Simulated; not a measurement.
**CsC: a trial structure relaxed**

Where does this trial cell of CsC go when cell and atoms are let free?

Computed with an electronic-structure code (DFT PBE+D3(BJ), scalar-relativistic, plane waves, PAW, unless a step's input says otherwise).

## Step 1: The system as given

Symmetry: P4/nmm, No. 129, tetragonal system. The conventional cell has a = 5.557 Å, b = 5.557 Å, c = 7.255 Å, α = 90.00°, β = 90.00°, γ = 90.00°. Around Cs (site symmetry 4mm) lie 4 C at 3.43 Å. C (site symmetry -4m2) has 4 Cs at 3.43 Å as nearest neighbours.

As a file:

```
Cs C
1.0
     5.55685    0.00000    0.00000
     0.00000    5.55685    0.00000
     0.00000    0.00000    7.25454
Cs C
2 2
Direct
  0.00000 0.50000 0.27669
  0.50000 0.00000 0.72331
  0.00000 0.00000 0.00000
  0.50000 0.50000 0.00000
```

The cell is invented: sheets of the AlGe type stacked in turn (P4/nmm, No. 129). The dimensions are guesses.

## Step 2: The guess as it stands, on a coarse mesh

File input.yaml:

```yaml
crystal:
  lattice:
    - [5.55684647, 0.0, 0.0]
    - [0.0, 5.55684647, 0.0]
    - [0.0, 0.0, 7.25453958]
  atoms:
    - { symbol: Cs, position: [0.0, 0.5, 0.27669155] }
    - { symbol: Cs, position: [0.5, 0.0, 0.72330845] }
    - { symbol: C, position: [0.0, 0.0, 0.0] }
    - { symbol: C, position: [0.5, 0.5, 0.0] }
basis:
  ecutwfc: 420
kpoints:
  mp_grid: { grid: [4, 4, 4] }
hamiltonian:
  xc: pbe
  dispersion: d3bj
scf:
  occupations: { method: gaussian, width: 0.1 }
  lower_state_search: "off"
output:
  forces: true
  stress: true
  eigenvalues: true
```

Command:

```bash
$ dft run input.yaml --threads 1 --pin off --max-ram 2048MiB --backend cpu --events-out ev --progress --plain --runs-dir out
```

Output, shortened:

```text
[...]
SCF converged after 8 iterations
Free energy (F): -11831.570988 eV
[...]
E sigma→0 (E₀):  -11831.530232 eV
Entropy (-TS):   -0.081513 eV (-20.378 meV/atom)
Fermi energy:    1.589734 eV
[...]
--- Forces (eV/Å), atoms counted from 1 ---
  atom   1  Cs     0.00000000     0.00000000    -0.53678248
  atom   2  Cs     0.00000000     0.00000000     0.53678248
  atom   3  C     -0.00000000     0.00000000     0.00000000
  atom   4  C     -0.00000000     0.00000000    -0.00000000
[...]
--- Stress (GPa, compression-positive) ---
       -2.248929       0.000000       0.000000
        0.000000      -2.248929       0.000000
        0.000000       0.000000      -2.250515
  P = ⅓ Tr σ = -2.2495 GPa (-22.495 kbar)
--- Band table (eV; the first three rows and the last of 18) ---
  k-point 0: bands = ["-20.6192", "-20.6037", "-7.8031", "-7.4679", "-7.4679", "-7.3755", "-7.3727", "-7.3727", "-6.3180", "-6.3051", "1.1557", "1.2558", "1.2558", "1.5715", "2.3012", "2.3012", "2.5854"]
[...]
```

It took 4.1 s on 1 thread of Arm Neoverse V2, shared host; peak memory 0.41 GiB.

From the probe: pressure -2.2 GPa, largest force 0.54 eV/Å, gap on this mesh none (metal). A guess like this is first relaxed loosely on the coarse mesh.

## Step 3: Coarse relaxation

input.yaml: that of step 2 with these lines changed.

```diff
@@ -24 +24,6 @@
   eigenvalues: true
+relax:
+  adjacent_minimum: "off"
+  f_tol: 0.04
+  max_steps: 70
+  cell: { stress_tol: 0.4 }
```

Command:

```bash
$ dft run input.yaml --threads 1 --pin off --max-ram 2048MiB --backend cpu --events-out ev --progress --plain --runs-dir out
```

Output:

```text
Warning: RAYON_NUM_THREADS=1 ignored (pool sized by the plan → 1); use --threads N
Engine: dft, aarch64-unknown-linux-gnu
Pseudopotentials: kind: paw
Pseudopotential: Cs, paw, valence charge 9, recommended cutoff 420 eV (normal), Cs.paw
Pseudopotential: C, paw, valence charge 4, recommended cutoff 420 eV (normal), C.paw
Functional definition: PBE
  parameter kappa = 0.804
  parameter beta = 0.06672455060314922
  exchange = pbe_x(kappa = kappa, mu = beta*pi^2/3)
  correlation = pbe_c(beta = beta)
Crystal: 4 atoms, lattice volume = 224.010 Å³
Basis set: ecut = 420 eV, 4365 PW (Γ), exchange–correlation on 80×80×100 points (8 copies of the dense FFT grid, shifted against one another)
Bands: 17, of which v1, the nominal top of the filled ones, is band 13 counted from 1 (12 counted from 0)
Symmetry: 16 space group operations
Space group: P4/nmm (ITA 129), of the structure as read, at distance tolerance 6.1e-5 Å
k-points: 18 of 64
Non-local potential: Cs, projectors of the file, l = 0: 3, l = 1: 2, l = 2: 2, l = 3: 2
Non-local potential: C, projectors of the file, l = 0: 2, l = 1: 2, l = 2: 1
PAW form: soft (Blöchl's): semilocal exchange-correlation on the pseudo side does not see the compensation charge
PAW one-centre angular grid: Cs, 194 points (default); XC on 64 Gauss nodes
PAW one-centre angular grid: C, 110 points (default); XC on 64 Gauss nodes
Initial density: superposition of atomic densities (neutral atoms: chi_scale 0, normalization atom), corrected by the library's trained network
Initial wavefunctions: pseudopotential atomic-orbital guess
Functional: x = pbe(κ = 0.804, μ = 0.2195149727645171), c = pbe(β = 0.06672455060314922)
SCF iter   1: F=—  HF=-11831.573704 eV  |F-HF|=—  |Δ(HF+E_count)|=         —  Δρ=2.29e-3  dr2=3.90e-2  ethr=1.77e-3  ⟨swp⟩=7.0  Hψ=1717  notcnv=0
preconditioner: auto → LDOS  [metal: Δε(μ)=0.026 eV  Ē_g=7.265 eV  σ=0.100 eV  W_gap=0.15  n_scr=28 (ndim 8)  ℏωp=11.6 eV  f_vac=0.176  D(μ)=16.77/eV (n_scr^D=212)  β→1.0]
SCF iter   2: F=—  HF=-11831.572645 eV  |F-HF|=—  |Δ(HF+E_count)|=   1.06e-3  Δρ=2.50e-3  dr2=1.34e-2  ethr=1.50e-4  ⟨swp⟩=2.3  Hψ=705  notcnv=0
SCF iter   3: F=—  HF=-11831.571518 eV  |F-HF|=—  |Δ(HF+E_count)|=   1.13e-3  Δρ=1.03e-3  dr2=7.07e-3  ethr=5.16e-5  ⟨swp⟩=2.2  Hψ=447  notcnv=0
SCF iter   4: F=—  HF=-11831.571219 eV  |F-HF|=—  |Δ(HF+E_count)|=   2.99e-4  Δρ=8.72e-4  dr2=3.03e-3  ethr=2.72e-5  ⟨swp⟩=1.9  Hψ=351  notcnv=0
SCF iter   5: F=—  HF=-11831.570961 eV  |F-HF|=—  |Δ(HF+E_count)|=   2.58e-4  Δρ=3.33e-4  dr2=6.36e-4  ethr=1.17e-5  ⟨swp⟩=2.4  Hψ=426  notcnv=0
SCF iter   6: F=—  HF=-11831.570990 eV  |F-HF|=—  |Δ(HF+E_count)|=   2.92e-5  Δρ=8.60e-5  dr2=2.62e-5  ethr=2.45e-6  ⟨swp⟩=2.4  Hψ=449  notcnv=0
SCF iter   7: F=—  HF=-11831.570987 eV  |F-HF|=—  |Δ(HF+E_count)|=   2.87e-6  Δρ=2.18e-5  dr2=3.45e-6  ethr=1.01e-7  ⟨swp⟩=2.0  Hψ=541  notcnv=0
SCF iter   8: F=-11831.570988 eV  HF=-11831.570988 eV  |F-HF|=1.40e-7  |Δ(HF+E_count)|=   6.29e-7  Δρ=5.21e-6  dr2=9.87e-8  ethr=3.85e-10  ⟨swp⟩=5.3  Hψ=1735  notcnv=0
SCF 1 converged in 8 iterations: F = -11831.570988 eV  dr2 = 9.87e-8
relax step   1: F+E_penalty+E_count = -11831.57098793 eV  Δ(F+E_penalty+E_count) = +0.000e0 eV  max|allowed force component| = 5.368e-1 eV/Å  Δτ_max = 0.0000 Å  P = -2.249 GPa  Ω = 224.010 Å³  (8 SCF iters, dr2 threshold 1.00e-7 eV, accepted)
Crystal: 4 atoms, lattice volume = 206.913 Å³
Basis set: ecut = 420 eV, 4027 PW (Γ), exchange–correlation on 80×80×100 points (8 copies of the dense FFT grid, shifted against one another)
Initial density: handed on by an earlier stage of this run
Initial wavefunctions: those handed on with the density
iter 1 solved again at ethr=2.76e-4 eV; its pass at ethr=3.10e-3 eV (dr2=7.19e-2 eV) is discarded
SCF iter   1: F=—  HF=-11831.957499 eV  |F-HF|=—  |Δ(HF+E_count)|=         —  Δρ=5.25e-3  dr2=7.22e-2  ethr=2.76e-4  ⟨swp⟩=1.8  Hψ=2039  notcnv=0
preconditioner: auto → LDOS  [metal: Δε(μ)=0.046 eV  Ē_g=7.177 eV  σ=0.100 eV  W_gap=0.25  n_scr=28 (ndim 8)  ℏωp=12.1 eV  f_vac=0.196  D(μ)=13.59/eV (n_scr^D=134)  β→1.0]
SCF iter   2: F=—  HF=-11831.944661 eV  |F-HF|=—  |Δ(HF+E_count)|=   1.28e-2  Δρ=5.18e-3  dr2=3.08e-2  ethr=2.76e-4  ⟨swp⟩=2.1  Hψ=575  notcnv=0
SCF iter   3: F=—  HF=-11831.942023 eV  |F-HF|=—  |Δ(HF+E_count)|=   2.64e-3  Δρ=7.20e-4  dr2=3.12e-3  ethr=1.18e-4  ⟨swp⟩=3.0  Hψ=531  notcnv=0
SCF iter   4: F=—  HF=-11831.942028 eV  |F-HF|=—  |Δ(HF+E_count)|=   4.93e-6  Δρ=3.85e-4  dr2=8.87e-4  ethr=1.20e-5  ⟨swp⟩=2.0  Hψ=351  notcnv=0
SCF iter   5: F=—  HF=-11831.941986 eV  |F-HF|=—  |Δ(HF+E_count)|=   4.21e-5  Δρ=2.17e-4  dr2=2.16e-4  ethr=3.41e-6  ⟨swp⟩=3.0  Hψ=533  notcnv=0
SCF iter   6: F=—  HF=-11831.941894 eV  |F-HF|=—  |Δ(HF+E_count)|=   9.11e-5  Δρ=1.12e-4  dr2=4.57e-5  ethr=8.30e-7  ⟨swp⟩=2.6  Hψ=527  notcnv=0
SCF iter   7: F=—  HF=-11831.941901 eV  |F-HF|=—  |Δ(HF+E_count)|=   7.02e-6  Δρ=2.77e-5  dr2=2.27e-6  ethr=1.76e-7  ⟨swp⟩=2.1  Hψ=503  notcnv=0
SCF iter   8: F=-11831.941904 eV  HF=-11831.941904 eV  |F-HF|=8.48e-8  |Δ(HF+E_count)|=   2.35e-6  Δρ=4.66e-6  dr2=8.54e-8  ethr=1.54e-9  ⟨swp⟩=4.1  Hψ=1616  notcnv=0
SCF 2 converged in 8 iterations: F = -11831.941904 eV  dr2 = 8.54e-8
relax step   2: F+E_penalty+E_count = -11831.94190390 eV  Δ(F+E_penalty+E_count) = -3.709e-1 eV  max|allowed force component| = 1.803e-1 eV/Å  Δτ_max = 0.1987 Å  P = -1.755 GPa  Ω = 206.913 Å³  energy of the carried Pulay correction = +4.729e-3 eV  (8 SCF iters, dr2 threshold 4.00e-7 eV, accepted)
Crystal: 4 atoms, lattice volume = 182.220 Å³
Basis set: ecut = 420 eV, 3575 PW (Γ), exchange–correlation on 80×80×100 points (8 copies of the dense FFT grid, shifted against one another)
iter 1 solved again at ethr=1.85e-5 eV; its pass at ethr=3.10e-3 eV (dr2=4.81e-3 eV) is discarded
SCF iter   1: F=—  HF=-11832.187894 eV  |F-HF|=—  |Δ(HF+E_count)|=         —  Δρ=1.46e-3  dr2=4.79e-3  ethr=1.85e-5  ⟨swp⟩=2.2  Hψ=2200  notcnv=0
preconditioner: auto → LDOS  [metal: Δε(μ)=0.011 eV  Ē_g=7.114 eV  σ=0.100 eV  W_gap=0.06  n_scr=28 (ndim 8)  ℏωp=12.9 eV  f_vac=0.178  D(μ)=9.67/eV (n_scr^D=98)  β→1.0]
SCF iter   2: F=—  HF=-11832.190898 eV  |F-HF|=—  |Δ(HF+E_count)|=   3.00e-3  Δρ=4.06e-4  dr2=7.89e-4  ethr=1.84e-5  ⟨swp⟩=2.0  Hψ=576  notcnv=0
SCF iter   3: F=—  HF=-11832.191268 eV  |F-HF|=—  |Δ(HF+E_count)|=   3.69e-4  Δρ=3.37e-4  dr2=2.38e-4  ethr=3.03e-6  ⟨swp⟩=2.1  Hψ=501  notcnv=0
SCF iter   4: F=—  HF=-11832.191210 eV  |F-HF|=—  |Δ(HF+E_count)|=   5.71e-5  Δρ=1.15e-4  dr2=6.88e-5  ethr=9.15e-7  ⟨swp⟩=2.0  Hψ=494  notcnv=0
SCF iter   5: F=—  HF=-11832.191209 eV  |F-HF|=—  |Δ(HF+E_count)|=   1.77e-6  Δρ=6.74e-5  dr2=1.62e-5  ethr=2.65e-7  ⟨swp⟩=2.0  Hψ=362  notcnv=0
SCF iter   6: F=—  HF=-11832.191207 eV  |F-HF|=—  |Δ(HF+E_count)|=   1.68e-6  Δρ=4.16e-5  dr2=3.28e-6  ethr=6.22e-8  ⟨swp⟩=2.9  Hψ=509  notcnv=0
SCF iter   7: F=-11832.191207 eV  HF=-11832.191207 eV  |F-HF|=1.94e-8  |Δ(HF+E_count)|=   4.39e-7  Δρ=8.57e-6  dr2=2.24e-7  ethr=1.54e-9  ⟨swp⟩=3.6  Hψ=1355  notcnv=0
SCF 3 converged in 7 iterations: F = -11832.191207 eV  dr2 = 2.24e-7
relax step   3: F+E_penalty+E_count = -11832.19120663 eV  Δ(F+E_penalty+E_count) = -2.493e-1 eV  max|allowed force component| = 2.945e-1 eV/Å  Δτ_max = 0.0677 Å  P = -0.929 GPa  Ω = 182.220 Å³  energy of the carried Pulay correction = +1.226e-2 eV  (7 SCF iters, dr2 threshold 4.00e-7 eV, accepted)
[... from here on, the SCF cycles and remarks between the steps are left out ...]
relax step   4: F+E_penalty+E_count = -11832.45741504 eV  Δ(F+E_penalty+E_count) = -2.662e-1 eV  max|allowed force component| = 3.117e-1 eV/Å  Δτ_max = 0.1342 Å  P = -0.975 GPa  Ω = 161.033 Å³  energy of the carried Pulay correction = +1.950e-2 eV  (7 SCF iters, dr2 threshold 4.00e-7 eV, accepted)
relax step   5: F+E_penalty+E_count = -11832.72050076 eV  Δ(F+E_penalty+E_count) = -2.631e-1 eV  max|allowed force component| = 2.242e-1 eV/Å  Δτ_max = 0.1351 Å  P = -1.022 GPa  Ω = 141.826 Å³  energy of the carried Pulay correction = +2.679e-2 eV  (7 SCF iters, dr2 threshold 4.00e-7 eV, accepted)
relax step   6: F+E_penalty+E_count = -11832.93824164 eV  Δ(F+E_penalty+E_count) = -2.177e-1 eV  max|allowed force component| = 3.787e-2 eV/Å  Δτ_max = 0.1147 Å  P = -0.916 GPa  Ω = 125.876 Å³  energy of the carried Pulay correction = +3.344e-2 eV  (8 SCF iters, dr2 threshold 4.00e-7 eV, accepted)
relax step   7: F+E_penalty+E_count = -11833.12335897 eV  Δ(F+E_penalty+E_count) = -1.851e-1 eV  max|allowed force component| = 1.857e-2 eV/Å  Δτ_max = 0.0383 Å  P = -0.234 GPa  Ω = 112.661 Å³  energy of the carried Pulay correction = +3.940e-2 eV  (7 SCF iters, dr2 threshold 4.00e-7 eV, accepted)
relax step   8: F+E_penalty+E_count = -11833.38853577 eV  Δ(F+E_penalty+E_count) = -2.652e-1 eV  max|allowed force component| = 8.424e-2 eV/Å  Δτ_max = 0.0073 Å  P = +0.397 GPa  Ω = 102.671 Å³  energy of the carried Pulay correction = +4.420e-2 eV  (7 SCF iters, dr2 threshold 4.00e-7 eV, accepted)
relax step   9: F+E_penalty+E_count = -11833.73457501 eV  Δ(F+E_penalty+E_count) = -3.460e-1 eV  max|allowed force component| = 2.638e-1 eV/Å  Δτ_max = 0.0124 Å  P = +1.479 GPa  Ω = 94.813 Å³  energy of the carried Pulay correction = +4.816e-2 eV  (7 SCF iters, dr2 threshold 4.00e-7 eV, accepted)
relax step  10: F+E_penalty+E_count = -11834.01422906 eV  Δ(F+E_penalty+E_count) = -2.797e-1 eV  max|allowed force component| = 2.496e-1 eV/Å  Δτ_max = 0.0453 Å  P = +0.607 GPa  Ω = 89.521 Å³  energy of the carried Pulay correction = +5.092e-2 eV  (8 SCF iters, dr2 threshold 4.00e-7 eV, accepted)
relax step  11: F+E_penalty+E_count = -11834.15577238 eV  Δ(F+E_penalty+E_count) = -1.415e-1 eV  max|allowed force component| = 6.647e-1 eV/Å  Δτ_max = 0.1095 Å  P = +4.007 GPa  Ω = 84.843 Å³  energy of the carried Pulay correction = +5.342e-2 eV  (7 SCF iters, dr2 threshold 4.00e-7 eV, accepted)
relax step  12: F+E_penalty+E_count = -11834.25473289 eV  Δ(F+E_penalty+E_count) = -9.896e-2 eV  max|allowed force component| = 2.937e-1 eV/Å  Δτ_max = 0.0317 Å  P = +0.686 GPa  Ω = 87.868 Å³  energy of the carried Pulay correction = +5.180e-2 eV  (6 SCF iters, dr2 threshold 4.00e-7 eV, accepted)
relax step  13: F+E_penalty+E_count = -11834.14238632 eV  Δ(F+E_penalty+E_count) = +1.123e-1 eV  max|allowed force component| = 1.276e-1 eV/Å  Δτ_max = 0.1309 Å  P = -2.359 GPa  Ω = 103.706 Å³  energy of the carried Pulay correction = +4.369e-2 eV  (9 SCF iters, dr2 threshold 4.00e-7 eV, rejected (line search))
relax step  14: F+E_penalty+E_count = -11834.27895897 eV  Δ(F+E_penalty+E_count) = -2.423e-2 eV  max|allowed force component| = 5.945e-2 eV/Å  Δτ_max = 0.0752 Å  P = -0.107 GPa  Ω = 92.286 Å³  energy of the carried Pulay correction = +4.947e-2 eV  (10 SCF iters, accepted)
relax step  15: F+E_penalty+E_count = -11834.28158479 eV  Δ(F+E_penalty+E_count) = -2.626e-3 eV  max|allowed force component| = 2.226e-2 eV/Å  Δτ_max = 0.0039 Å  P = +0.035 GPa  Ω = 91.894 Å³  energy of the carried Pulay correction = +4.967e-2 eV  (6 SCF iters, dr2 threshold 4.00e-7 eV, accepted)
relax step  16: F+E_penalty+E_count = -11834.30492739 eV  Δ(F+E_penalty+E_count) = -2.334e-2 eV  max|allowed force component| = 2.680e-2 eV/Å  Δτ_max = 0.0000 Å  P = +0.243 GPa  Ω = 91.894 Å³  stress off target by 5.03e-1 GPa  SCF on the basis re-selected at this cell (its energy is not comparable with the rows above)  (5 SCF iters)
relax step  17: F+E_penalty+E_count = -11834.30799272 eV  Δ(F+E_penalty+E_count) = -3.065e-3 eV  max|allowed force component| = 1.516e-2 eV/Å  Δτ_max = 0.0330 Å  P = +0.087 GPa  Ω = 93.557 Å³  energy of the carried Pulay correction = -1.211e-3 eV  (6 SCF iters, dr2 threshold 4.00e-7 eV, accepted)
iter 1 solved again at ethr=8.55e-7 eV; its pass at ethr=3.10e-3 eV (dr2=2.22e-4 eV) is discarded
SCF iter   1: F=—  HF=-11834.309329 eV  |F-HF|=—  |Δ(HF+E_count)|=         —  Δρ=5.48e-5  dr2=6.30e-7  ethr=8.55e-7  ⟨swp⟩=2.9  Hψ=2600  notcnv=0
eigensolver tolerance schedule: the retry pair's looser diagonalisation over-reported the residual by 351.49 of it (diagonalisation noise at 0.11 of the residual, at the tolerance the schedule requests for it); recorded, not acted on — ethr = c·dr2/N_el stays at c = 1.0e-1
preconditioner: auto → Resta (q_TF=auto, 2.204 Å⁻¹)  ε∞=5.0  [insulator: Δε(μ)=0.111 eV  Ē_g=8.965 eV  σ=0.100 eV  W_gap=0.55  n_scr=18 (ndim 8)  ℏωp=18.0 eV  f_vac=0.000  D(μ)=1.89/eV (n_scr^D=4)  ε∞_Penn≈5.0]
SCF iter   2: F=—  HF=-11834.309305 eV  |F-HF|=—  |Δ(HF+E_count)|=   2.38e-5  Δρ=2.87e-5  dr2=1.76e-7  ethr=2.42e-9  ⟨swp⟩=2.1  Hψ=541  notcnv=0
SCF iter   3: F=—  HF=-11834.309306 eV  |F-HF|=—  |Δ(HF+E_count)|=   7.53e-7  Δρ=9.14e-6  dr2=9.23e-8  ethr=6.77e-10  ⟨swp⟩=2.2  Hψ=473  notcnv=0
SCF iter   4: F=—  HF=-11834.309306 eV  |F-HF|=—  |Δ(HF+E_count)|=   7.87e-8  Δρ=1.79e-6  dr2=7.99e-9  ethr=3.55e-10  ⟨swp⟩=2.9  Hψ=504  notcnv=0
SCF iter   5: F=-11834.309306 eV  HF=-11834.309306 eV  |F-HF|=9.46e-11  |Δ(HF+E_count)|=   5.28e-9  Δρ=5.08e-7  dr2=5.64e-10  ethr=9.85e-12  ⟨swp⟩=4.4  Hψ=1186  notcnv=0
SCF 18 converged in 5 iterations: F = -11834.309306 eV  dr2 = 5.64e-10
relax step  18: F+E_penalty+E_count = -11834.30930568 eV  Δ(F+E_penalty+E_count) = -1.313e-3 eV  max|allowed force component| = 1.498e-2 eV/Å  Δτ_max = 0.0000 Å  P = +0.106 GPa  Ω = 93.557 Å³  stress off target by 3.42e-1 GPa  SCF on the basis re-selected at this cell (its energy is not comparable with the rows above)  (5 SCF iters)
basis re-selected at this cell: Δ(F+E_penalty+E_count) = -1.313e-3 eV, ΔP = +0.019 GPa vs the last step (what re-selecting the basis moved, of the pressure what is left beyond the Pulay correction that the steps carried, after the strain that the cell walked since its last selection, with what the two solves' SCF thresholds leave and, on support functions, any second-order correction that the steps lacked; it is no measure of the basis error at this ecutwfc). This SCF's stress stands 3.42e-1 GPa from its target on what of the cell is left free (relax.cell.stress_tol is 4.00e-1 GPa) and its largest allowed force component is 1.50e-2 eV/Å (relax.f_tol is 4.00e-2 eV/Å): within both
SCF converged after 5 iterations
Free energy (F): -11834.309306 eV
Harris-Foulkes:  -11834.309306 eV  (|F-HF|=9.46e-11)
Internal energy: -11834.299837 eV  (E = F + TS)
E sigma→0 (E₀):  -11834.304571 eV
Entropy (-TS):   -0.009468 eV (-2.367 meV/atom)
Fermi energy:    9.025809 eV
--- Per-component energies (eV) ---
  E_band       = -20.171688
  E_kinetic    = 444.471237
  E_local      = -612.972679  (includes V_loc(G=0)·N_el)
  E_nonlocal   = 116.656559
  E_hartree    = 225.219735
  E_xc         = -441.890059
  E_vxc        = -368.632323  (∫ρ·V_xc dr)
  E_paw        = -10328.463261  (= ΣΔE_a)
  E_vpaw       = -50.133562  (= ΣTr[D̂ρ^β])
  E_aug_tail   = 0.000002  (compensation charges beyond the density's cutoff)
  E_ewald      = -1236.511766
  E_disp       = -0.809605  (pairwise vdW)
  E_smearing   = -0.009468  (= −TS)
  E_closure    = 0.000000  (closes the sum)
  Σ components = -11834.309306   (vs F -11834.309306, Δ=0.00e0)
--- Forces (eV/Å), atoms counted from 1 ---
  atom   1  Cs     0.00000000     0.00000000     0.01498045
  atom   2  Cs    -0.00000000     0.00000000    -0.01498045
  atom   3  C     -0.00000000     0.00000000    -0.00000000
  atom   4  C     -0.00000000     0.00000000     0.00000000
  max |Σ_I F_I| component: 1.73e-18 eV/Å
--- Stress (GPa, compression-positive) ---
       -0.012133       0.000000      -0.000000
        0.000000      -0.012133      -0.000000
       -0.000000      -0.000000       0.342257
  P = ⅓ Tr σ = 0.1060 GPa (1.060 kbar)
--- Band table (eV; the first three rows and the last of 18) ---
  k-point 0: bands = ["-14.7426", "-14.6814", "-3.7569", "-1.3606", "-0.4681", "0.7295", "0.7295", "0.8007", "0.8007", "4.9026", "7.3123", "7.6232", "7.6232", "9.3492", "9.8448", "10.3762", "10.7603"]
  k-point 1: bands = ["-14.7379", "-14.6862", "-3.7021", "-1.6848", "-0.1254", "0.7379", "0.7379", "0.7920", "0.7920", "4.9028", "6.9048", "7.6262", "7.6262", "9.7925", "9.8160", "10.3887", "10.8922"]
  k-point 2: bands = ["-14.7322", "-14.6921", "-3.6399", "-1.9220", "0.1271", "0.7506", "0.7506", "0.7790", "0.7790", "4.9030", "6.5818", "7.6286", "7.6286", "9.7477", "10.3037", "10.3048", "11.0330"]
  k-point 17: bands = ["-13.3020", "-13.3020", "-2.5742", "-2.5742", "-2.5716", "-2.5716", "-0.1543", "-0.1543", "1.2679", "1.2679", "5.1003", "5.1003", "8.3273", "8.3273", "8.3338", "8.3338", "12.3113"]
--- Relaxed structure (16 steps of the walk, 15 accepted, 2 SCFs on fresh bases) ---
  F+E_penalty+E_count = -11834.30930568 eV   max|allowed force component| = 1.498e-2 eV/Å   (the final SCF, on the basis selected at the relaxed cell)
  cell:  # Å, volume = 93.5574 Å³
    - [3.23054540877341, 1.9383819270372896e-33, 0.0]
    - [-3.700547315253007e-33, 3.23054540877341, 0.0]
    - [0.0, 0.0, 8.964504813154658]
  atoms:
    - { symbol: Cs, position: [-2.082905770102474e-34, 0.49999999999999994, 0.2809737564393759] }
    - { symbol: Cs, position: [0.49999999999999994, 7.305739526756892e-35, 0.7190262435606241] }
    - { symbol: C, position: [2.017243807249066e-34, -5.230956886079583e-35, 6.0230611648665675e-34] }
    - { symbol: C, position: [0.49999999999999994, 0.49999999999999994, 2.306351244948906e-34] }
```

It took 73 s on 1 thread of Arm Neoverse V2, shared host; peak memory 0.45 GiB.

Relaxation path:

| step | energy from step 1 (eV/cell) | largest force component (eV/Å) | pressure (GPa) | volume (Å³) |
| --- | --- | --- | --- | --- |
| 1 | 0.0000 | 0.5368 | -2.25 | 224.01 |
| 2 | -0.3709 | 0.1803 | -1.75 | 206.91 |
| 3 | -0.6202 | 0.2945 | -0.93 | 182.22 |
| 4 | -0.8864 | 0.3117 | -0.97 | 161.03 |
| 5 | -1.1495 | 0.2242 | -1.02 | 141.83 |
| 6 | -1.3673 | 0.0379 | -0.92 | 125.88 |
| 7 | -1.5524 | 0.0186 | -0.23 | 112.66 |
| 8 | -1.8175 | 0.0842 | 0.40 | 102.67 |
| 9 | -2.1636 | 0.2638 | 1.48 | 94.81 |
| 10 | -2.4432 | 0.2496 | 0.61 | 89.52 |
| 11 | -2.5848 | 0.6647 | 4.01 | 84.84 |
| 12 | -2.6837 | 0.2937 | 0.69 | 87.87 |
| 13 | -2.5714 | 0.1276 | -2.36 | 103.71 |
| 14 | -2.7080 | 0.0594 | -0.11 | 92.29 |
| 15 | -2.7106 | 0.0223 | 0.03 | 91.89 |
| 16 | -2.7339 | 0.0268 | 0.24 | 91.89 |
| 17 | -2.7370 | 0.0152 | 0.09 | 93.56 |
| 18 | -2.7383 | 0.0150 | 0.11 | 93.56 |

Step 1 is the start. Steps 16, 18 each repeat the geometry before them on a plane-wave basis chosen anew, so the energy can jump there without any move. Step 13 was tried and not accepted.

|  | before | after | change |
| --- | --- | --- | --- |
| a (Å) | 5.557 | 3.231 | -41.9 % |
| b (Å) | 5.557 | 3.231 | -41.9 % |
| c (Å) | 7.255 | 8.965 | +23.6 % |
| volume (Å³/atom) | 56.00 | 23.39 | -58.2 % |
| shortest distance (Å) | 3.428 | 2.284 | -33.4 % |
| space group (0.01 Å) | P4/nmm | P4/nmm | same |

Forces and stress were held to the start's 16 operations: a distortion of lower symmetry was not tested.

(Part 1 of 2 ends here.)
